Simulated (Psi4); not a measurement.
**A workflow on GaH2O2F (SMILES [OH][Ga]([OH])[F])**

We compute a geometry optimisation (singlet GaH2O2F, B3LYP/def2-SVPD), then the energy (doublet GaH2O2F+, UB3LYP/def2-SVPD), then a geometry optimisation (doublet GaH2O2F+, UB3LYP/def2-SVPD), then the energy (doublet GaH2O2F−, UB3LYP/def2-SVPD), then a structure relaxation (doublet GaH2O2F−, UB3LYP/def2-SVPD) of FGaH2O2. 

Program for the calculation: Psi4 1.11.

**1. Starting point**

GaH2O2F has 6 atoms, charge 0, and is taken as a singlet. As SMILES, `[OH][Ga]([OH])[F]`. The shape is that of a PBE0-D4/def2-TZVP optimisation. This is one conformer, not always the lowest. The run starts from this shape.

Bond lengths: O1–Ga2 1.769 Å, Ga2–O3 1.762 Å, Ga2–F4 1.743 Å, O1–H5 0.960 Å, O3–H6 0.960 Å. Angles: O1–Ga2–O3 123.2°, O1–Ga2–F4 118.9°, O3–Ga2–F4 117.8°, Ga2–O1–H5 113.2°, Ga2–O3–H6 112.9°.

**2. A structure relaxation at B3LYP/def2-SVPD (density fitting) (run 1)**

job.dat

```
memory 1600 mb

molecule geom {
  0 1
  O
  Ga 1 r2
  O 2 r3 1 a3
  F 2 r4 3 a4 1 d4
  H 1 r5 2 a5 4 d5
  H 3 r6 2 a6 4 d6

  r2 = 1.76892
  r3 = 1.762072
  a3 = 123.2351
  r4 = 1.742668
  a4 = 117.83571
  d4 = -179.98927
  r5 = 0.960447
  a5 = 113.20602
  d5 = 0.05324
  r6 = 0.960499
  a6 = 112.92419
  d6 = -179.9743
  symmetry c1
}


optimize("b3lyp/def2-SVPD")
```

Command:

```bash
$ psi4 -n 1 job.dat job.out
```

job.out:

```text
Psi4 1.11 release

gradient() will perform analytic gradient computation.

   => Loading Basis Set <=

    Name: DEF2-SVPD
    Role: ORBITAL
    Keyword: BASIS

         ---------------------------------------------------------
                                   SCF
                              RKS Reference
                        1 Threads,   1525 MiB Core
         ---------------------------------------------------------

  ==> Geometry <==

    Molecular point group: c1
    Full point group: C1

    Geometry (in Angstrom), charge = 0, multiplicity = 1:

       Center              X                  Y                   Z               Mass
    ------------   -----------------  -----------------  -----------------  -----------------
         O           -0.000055038109    -0.032829003519    -1.780718920664    15.994914619570
         GA          -0.000055038109    -0.032829003519    -0.011798920664    68.925573500000
         O           -0.000055038109    -1.506676619481     0.953949979469    15.994914619570
         F            0.000233555373     1.492385731090     0.831178948720    18.998403162730
         H            0.000932244202     0.849911464814    -2.159171996552     1.007825032230
         H            0.000176096846    -2.304456505325     0.419061645963     1.007825032230

  Running in c1 symmetry.

  Rotational constants: A =      0.20421  B =      0.19710  C =      0.10030 [cm^-1]
  Rotational constants: A =   6122.05220  B =   5908.83237  C =   3006.77648 [MHz]
  Nuclear repulsion =  297.914345323238706

  Charge       = 0
  Multiplicity = 1
  Electrons    = 58
  Nalpha       = 29
  Nbeta        = 29

  ==> Algorithm <==

  SCF Algorithm Type is DF.
  DIIS enabled.
  MOM disabled.
  Fractional occupation disabled.
  Guess Type is SAD.
  Energy threshold   = 1.00e-08
  Density threshold  = 1.00e-08
  Integral threshold = 1.00e-12

  ==> Primary Basis <==

  Basis Set: DEF2-SVPD
    Blend: DEF2-SVPD
    Number of shells: 49
    Number of basis functions: 123
    Number of Cartesian functions: 133
    Spherical Harmonics?: true
    Max angular momentum: 2

  ==> DFT Potential <==

   => LibXC <=

    Version 7.1.2

   => Composite Functional: B3LYP <=

    B3LYP Hyb-GGA Exchange-Correlation Functional

    Deriv               =              1
    GGA                 =           TRUE
    Meta                =          FALSE

    Exchange Hybrid     =           TRUE
    MP2 Hybrid          =          FALSE

   => Exchange Functionals <=

    0.0800   Slater exchange
    0.7200         Becke 88

   => Exact (HF) Exchange <=

    0.2000               HF

   => Correlation Functionals <=

    0.1900   Vosko, Wilk & Nusair (VWN5_RPA)
    0.8100   Lee, Yang & Parr

   => LibXC Density Thresholds  <==

    XC_HYB_GGA_XC_B3LYP:  1.00E-15

   => Molecular Quadrature <=

    Radial Scheme          =       TREUTLER
    Pruning Scheme         =           NONE
    Nuclear Scheme         =       TREUTLER

    Blocking Scheme        =         OCTREE
    BS radius alpha        =              1
    Pruning alpha          =              1
    Radial Points          =             75
    Spherical Points       =            302
    Total Points           =         131616
    Total Blocks           =           1049
    Max Points             =            256
    Max Functions          =            121
    Weights Tolerance      =       1.00E-15

   => Loading Basis Set <=

    Name: (DEF2-SVPD AUX)
    Role: JKFIT
    Keyword: DF_BASIS_SCF

  ==> Integral Setup <==

  DFHelper Memory: AOs need 0.065 GiB; user supplied 0.743 GiB.
  SCF_SUBTYPE=INCORE selected. In-core MEM_DF algorithm will be used.
  Using in-core AOs.

  ==> MemDFJK: Density-Fitted J/K Matrices <==

    J tasked:                   Yes
    K tasked:                   Yes
    wK tasked:                   No
    Memory [MiB]:               760
    Algorithm:                 Core
    Schwarz Cutoff:           1E-12
    Mask sparsity (%):       0.9650
    Fitting Condition:        1E-10

   => Auxiliary Basis Set <=

  Basis Set: (DEF2-SVPD AUX)
    Blend: DEF2-UNIVERSAL-JKFIT
    Number of shells: 147
    Number of basis functions: 533
    Number of Cartesian functions: 690
    Spherical Harmonics?: true
    Max angular momentum: 5

  Cached 100.0% of DFT collocation blocks in 0.375 [GiB].

  Minimum eigenvalue in the overlap matrix is 3.2883661257E-04.
  Reciprocal condition number of the overlap matrix is 4.6834885557E-05.
    Using symmetric orthogonalization.

  ==> Pre-Iterations <==

  SCF Guess: Superposition of Atomic Densities via on-the-fly atomic UHF (no occupation information).

   -------------------------
    Irrep   Nso     Nmo
   -------------------------
     A        123     123
   -------------------------
    Total     123     123
   -------------------------

  ==> Iterations <==

                           Total Energy        Delta E     RMS |[F,P]|

   @DF-RKS iter SAD: -2172.42151894360040   -2.17242e+03   0.00000e+00
[... 4 lines left out ...]
   @DF-RKS iter   5: -2176.05452209051373   -5.09383e-03   2.17488e-03 ADIIS/DIIS
[... 4 lines left out ...]
   @DF-RKS iter  10: -2176.08125767697948   -4.64016e-07   1.62249e-06 DIIS
[... 30 lines left out ...]
    Final Occupation by Irrep:
[... 12 lines left out ...]
    DFT Exchange-Correlation Energy =     -83.4274567536724447
[... 18 lines left out ...]
 Dipole Y            :          2.2625878           -2.5640136           -0.3014258
[... 132 lines left out ...]
	   Step    Total Energy     Delta E     Max Force     RMS Force      Max Disp      RMS Disp   ~
[... 158 lines left out ...]
   @DF-RKS iter   1: -2176.08184661599989   -2.84430e-02   1.11480e-04 ADIIS/DIIS
[... 4 lines left out ...]
   @DF-RKS iter   6: -2176.08192435517549   -4.38786e-08   4.53930e-07 DIIS
[... 4 lines left out ...]
  Energy and wave function converged.
[... 18 lines left out ...]
    Two-Electron Energy =                1231.2565646039770400
[... 18 lines left out ...]
 Dipole X            :          0.0001219            0.0008401            0.0009620
[... 97 lines left out ...]
	Measures of convergence in internal coordinates in au.
[... 120 lines left out ...]
   @DF-RKS iter   0: -2176.08209500291423   -2.17608e+03   1.02320e-04
[... 4 lines left out ...]
   @DF-RKS iter   5: -2176.08194706550148   -4.40195e-10   2.69931e-07 DIIS
[... 15 lines left out ...]
  @DF-RKS Final Energy: -2176.08194706587437
[... 7 lines left out ...]
    Empirical Dispersion Energy =           0.0000000000000000
[... 18 lines left out ...]
 Dipole Z            :          1.6338118           -2.3546388           -0.7208270
[... 102 lines left out ...]
	  Convergence Criteria     1.00e-06 *    3.00e-04 *             o    1.20e-03 *             o
[... 109 lines left out ...]
   @DF-RKS iter   2: -2176.08195915547230    1.42373e-07   1.67328e-05 DIIS
[... 4 lines left out ...]
   @DF-RKS iter   7: -2176.08196071022940   -2.04636e-11   2.53808e-08 DIIS
[... 18 lines left out ...]
    Nuclear Repulsion Energy =            294.9779139135897594
[... 4 lines left out ...]
    VV10 Nonlocal Energy =                  0.0000000000000000
[... 61 lines left out ...]
    Weights Tolerance      =       1.00E-15
[... 144 lines left out ...]
    Weights Tolerance      =       1.00E-15
[... 24 lines left out ...]
   @DF-RKS iter   3: -2176.08196204334490   -9.43087e-08   2.50195e-06 DIIS
[... 4 lines left out ...]
  Energy and wave function converged.
[... 18 lines left out ...]
    Two-Electron Energy =                1231.4388271422076286
[... 18 lines left out ...]
 Dipole X            :         -0.0030074            0.0000310           -0.0029763
[... 97 lines left out ...]
	Measures of convergence in internal coordinates in au.
[... 114 lines left out ...]
   @DF-RKS iter   0: -2176.08189163595443   -2.17608e+03   1.18923e-04
[... 4 lines left out ...]
   @DF-RKS iter   5: -2176.08196022310085   -4.37467e-10   2.70492e-07 DIIS
[... 15 lines left out ...]
  @DF-RKS Final Energy: -2176.08196022352558
[... 7 lines left out ...]
    Empirical Dispersion Energy =           0.0000000000000000
[... 18 lines left out ...]
 Dipole Z            :          1.5909586           -2.3165950           -0.7256364
[... 102 lines left out ...]
	  Convergence Criteria     1.00e-06 *    3.00e-04 *             o    1.20e-03 *             o
[... 109 lines left out ...]
   @DF-RKS iter   2: -2176.08195953210543    4.18145e-08   4.58158e-06 DIIS
[... 4 lines left out ...]
   @DF-RKS iter   7: -2176.08195965003870    9.54969e-12   5.70462e-09 DIIS
[... 38 lines left out ...]
    One-Electron Energy =               -3619.1258870342198861
[... 4 lines left out ...]
    Total Energy =                      -2176.0819596500386979
[... 1 line left out ...]
Computation Completed

Properties will be evaluated at   0.000000,   0.000000,   0.000000 [a0]

Properties computed using the SCF density matrix

 Multipole Moments:

 ------------------------------------------------------------------------------------
     Multipole            Electronic (a.u.)      Nuclear  (a.u.)        Total (a.u.)
 ------------------------------------------------------------------------------------

 L = 1.  Multiply by 2.5417464519 to convert [e a0] to [Debye]
 Dipole X            :         -0.0000331           -0.0000882           -0.0001214
 Dipole Y            :          2.2564492           -2.6031084           -0.3466592
 Dipole Z            :          1.5876246           -2.3100635           -0.7224389
 Magnitude           :                                                    0.8013056

 ------------------------------------------------------------------------------------

	total time  =          7 seconds =       0.12 minutes

         ------------------------------------------------------------
                                   SCF GRAD
         ------------------------------------------------------------

  ==> Geometry <==

    Molecular point group: c1
    Full point group: C1

    Geometry (in Angstrom), charge = 0, multiplicity = 1:

       Center              X                  Y                   Z               Mass
    ------------   -----------------  -----------------  -----------------  -----------------
         O           -0.000013116204    -0.034687107063    -1.800159010602    15.994914619570
         GA          -0.000013116204    -0.034687107063    -0.015613760069    68.925573500000
         O           -0.000013116204    -1.508798815637     0.977087874752    15.994914619570
         F            0.000075484126     1.504718742030     0.840979999742    18.998403162730
         H           -0.000046292927     0.841044845228    -2.206056399125     1.007825032230
         H           -0.000063300343    -2.337831451896     0.483399072352     1.007825032230

  Nuclear repulsion =  295.007969634220956

   => Molecular Quadrature <=

    Radial Scheme          =       TREUTLER
    Pruning Scheme         =           NONE
    Nuclear Scheme         =       TREUTLER

    Blocking Scheme        =         OCTREE
    BS radius alpha        =              1
    Pruning alpha          =              1
    Radial Points          =             75
    Spherical Points       =            302
    Total Points           =         131727
    Total Blocks           =           1041
    Max Points             =            256
    Max Functions          =            121
    Weights Tolerance      =       1.00E-15

  -Total Gradient:
     Atom            X                  Y                   Z
    ------   -----------------  -----------------  -----------------
       1        0.000001175153     0.000039997584     0.000169299539
       2       -0.000002295780     0.000254629658     0.000061808558
       3        0.000000740235    -0.000001229269     0.000103497351
       4        0.000000921210    -0.000038750840     0.000105198317
       5       -0.000000391515     0.000040570977     0.000103665167
       6       -0.000000046029     0.000039312948     0.000152012098

	total time  =          5 seconds =       0.08 minutes

    			-----------------------------------------

    			 OPTKING 3.0: for geometry optimizations

    			        with contributions from

    			-----------------------------------------

	                            ===> Fragment 1 <==

	 Z (Atomic Numbers)          Masses                          Geom
	       8.000000            15.994915         -0.00002479 -0.06554913 -3.40180751
	      31.000000            68.925573         -0.00002479 -0.06554913 -0.02950573
	       8.000000            15.994915         -0.00002479 -2.85121654  1.84642848
	       9.000000            18.998403          0.00014264  2.84350632  1.58922188
	       1.000000             1.007825         -0.00008748  1.58934442 -4.16884241
	       1.000000             1.007825         -0.00011962 -4.41786117  0.91349186

	 - Coordinate -           - BOHR/RAD -       - ANG/DEG -
	 R(1,2)           =         3.372302           1.784545
	 R(1,5)           =         1.824011           0.965225
	 R(2,3)           =         3.358433           1.777206
[... 10 lines of this table left out ...]
	 D(4,2,3,6)       =        -3.141593        -180.000000

	        --- Internal Coordinate Step in ANG or DEG, aJ/ANG or AJ/DEG ---
	-------------------------------------------------------------------------------
	           Coordinate      Previous         Force          Change          New
	           ----------      --------        ------          ------        ------
	               R(1,2)       1.78455        0.00034        0.00015       1.78470
	               R(1,5)       0.96522        0.00007        0.00003       0.96525
	               R(2,3)       1.77721       -0.00061       -0.00014       1.77707
[... 10 lines of this table left out ...]
	           D(4,2,3,6)    -180.00000       -0.00000       -0.00297    -180.00297
	-------------------------------------------------------------------------------

	                                 ==> Convergence Check <==

	Measures of convergence in internal coordinates in au.

	Criteria marked as inactive (o), active & met (*), and active & unmet ( ).

	----------------------------------------------------------------------------------------------
	   Step    Total Energy     Delta E     Max Force     RMS Force      Max Disp      RMS Disp
	----------------------------------------------------------------------------------------------
	  Convergence Criteria     1.00e-06 *    3.00e-04 *             o    1.20e-03 *             o
	----------------------------------------------------------------------------------------------
	     7   -2176.08195965    5.73e-07 *    8.78e-05 *    4.77e-05 o    1.02e-03 *    4.58e-04 o  ~
	----------------------------------------------------------------------------------------------

Next Geometry in Ang
	Fragment 1 (Ang)

	    O  -0.0000183664  -0.0344650802  -1.8005328694
	   Ga   0.0000266696  -0.0353422839  -0.0158329735
	    O  -0.0000134892  -1.5089063866   0.9774373745
	    F   0.0000590956   1.5046435623   0.8400115370
	    H  -0.0000514149   0.8418247156  -2.2052888120
	    H  -0.0000759525  -2.3379954218   0.4838435205

    Final optimized geometry and variables:
    Molecular point group: c1
    Full point group: C1

    Geometry (in Angstrom), charge = 0, multiplicity = 1:

    O
    GA            1          r2
    O             2          r3      1          a3
    F             2          r4      3          a4      1          d4
    H             1          r5      2          a5      4          d5
    H             3          r6      2          a6      4          d6

    a3        =  123.9572555091
    a4        =  116.9492392185
    a5        =  114.8674874172
    a6        =  115.2689527332
    d4        = -179.9967673867
    d5        =   -0.0054682777
    d6        =  179.9999373549
    r2        =    1.7845452505
    r3        =    1.7772061966
    r4        =    1.7616819365
    r5        =    0.9652249185
    r6        =    0.9648957188

    Psi4 run time: 0:01:29.35

[set-up sections that repeat, and orbital energies of the middle runs, are left out above]
```

The script printed:

```text
Optimizer: Optimization complete!
```

It took 92 s on 1 thread of AMD EPYC 7R43 (Zen 3), shared host; peak memory 0.71 GiB.

Step by step:

```
step  energy from the first frame kept (eV)  largest force (eV/Å)
   0                                 0.0000                0.5545
   1                                -0.0181                0.0791
   2                                -0.0188                0.0374
   3                                -0.0191                0.0245
   4                                -0.0192                0.0122
   5                                -0.0191                0.0174
   6                                -0.0191                0.0135
```

After the run. Bond lengths: O1–Ga2 1.785 Å, Ga2–O3 1.777 Å, Ga2–F4 1.762 Å, O1–H5 0.965 Å, O3–H6 0.965 Å. Angles: O1–Ga2–O3 124.0°, O1–Ga2–F4 119.1°, O3–Ga2–F4 116.9°, Ga2–O1–H5 114.9°, Ga2–O3–H6 115.3°.

**3. The doublet cation: the energy at UB3LYP/def2-SVPD (density fitting) (run 2)**

job.in

```
memory 1600 MB

molecule mol {
  1 2
  O
  Ga 1 1.784546
  O 2 1.777206 1 123.95726
  F 2 1.761682 3 116.94923 1 -179.99679
  H 1 0.965225 2 114.86746 4 -0.00545
  H 3 0.964896 2 115.26894 4 179.99998
  symmetry c1
}

set {
  basis     def2-SVPD
  reference uks
}

E, wfn = energy("b3lyp", return_wfn=True)
```

Command:

```bash
$ psi4 job.in job.out -n 1
```

job.out, cut to the lines that bear on the results:

```text
[...]
  Running in c1 symmetry.
[...]
  Nuclear repulsion =  295.007936939471847
[...]
  Multiplicity = 2
[...]
  Nalpha       = 29
  Nbeta        = 28
[...]
    Number of basis functions: 123
[...]
   @DF-UKS iter   1: -2174.08429279912662   -1.73429e+00   2.07530e-02 DIIS/ADIIS
[...]
   @DF-UKS iter  13: -2175.64629315459615   -8.96184e-08   4.54781e-07 DIIS
[...]
   @S^2 Observed:                7.656619561E-01
[...]
  @DF-UKS Final Energy: -2175.64629315459615
   => Energetics <=
    Nuclear Repulsion Energy =            295.0079369394718469
    One-Electron Energy =               -3603.7637678919522841
    Two-Electron Energy =                1216.2250736112575851
    DFT Exchange-Correlation Energy =     -83.1155358133736257
    Empirical Dispersion Energy =           0.0000000000000000
    VV10 Nonlocal Energy =                  0.0000000000000000
    Total Energy =                      -2175.6462931545966057
[...]
```

Wall time 24 s (1 thread of AMD EPYC 7R43 (Zen 3), shared host); peak memory 0.66 GiB.

(Continued in part 2 of 3.)
